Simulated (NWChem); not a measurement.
```
             SMILES  formula       geometry optimised at
-  ----------------  -------  --------------------------
A          CC=C(F)F   C3H4F2  B3LYP/6-31G* (spherical d)
B     O=C1C[SiH2]C1  C3H6OSi  B3LYP/6-31G* (spherical d)
C       CC#C[SiH2]O  C3H6OSi  B3LYP/6-31G* (spherical d)
D  O[C@@H]1C[C@H]1O   C3H6O2  B3LYP/6-31G* (spherical d)
```

Q: Rank by solvation free energy in water, lowest first, as NWChem gives it at B3LYP/6-31G* with SMD on gas-phase geometries. Flexible species stand in one conformer each, which need not be the lowest.

A: D (-9.5 kcal/mol), C (-4.0 kcal/mol), B (-2.8 kcal/mol), A (2.4 kcal/mol)
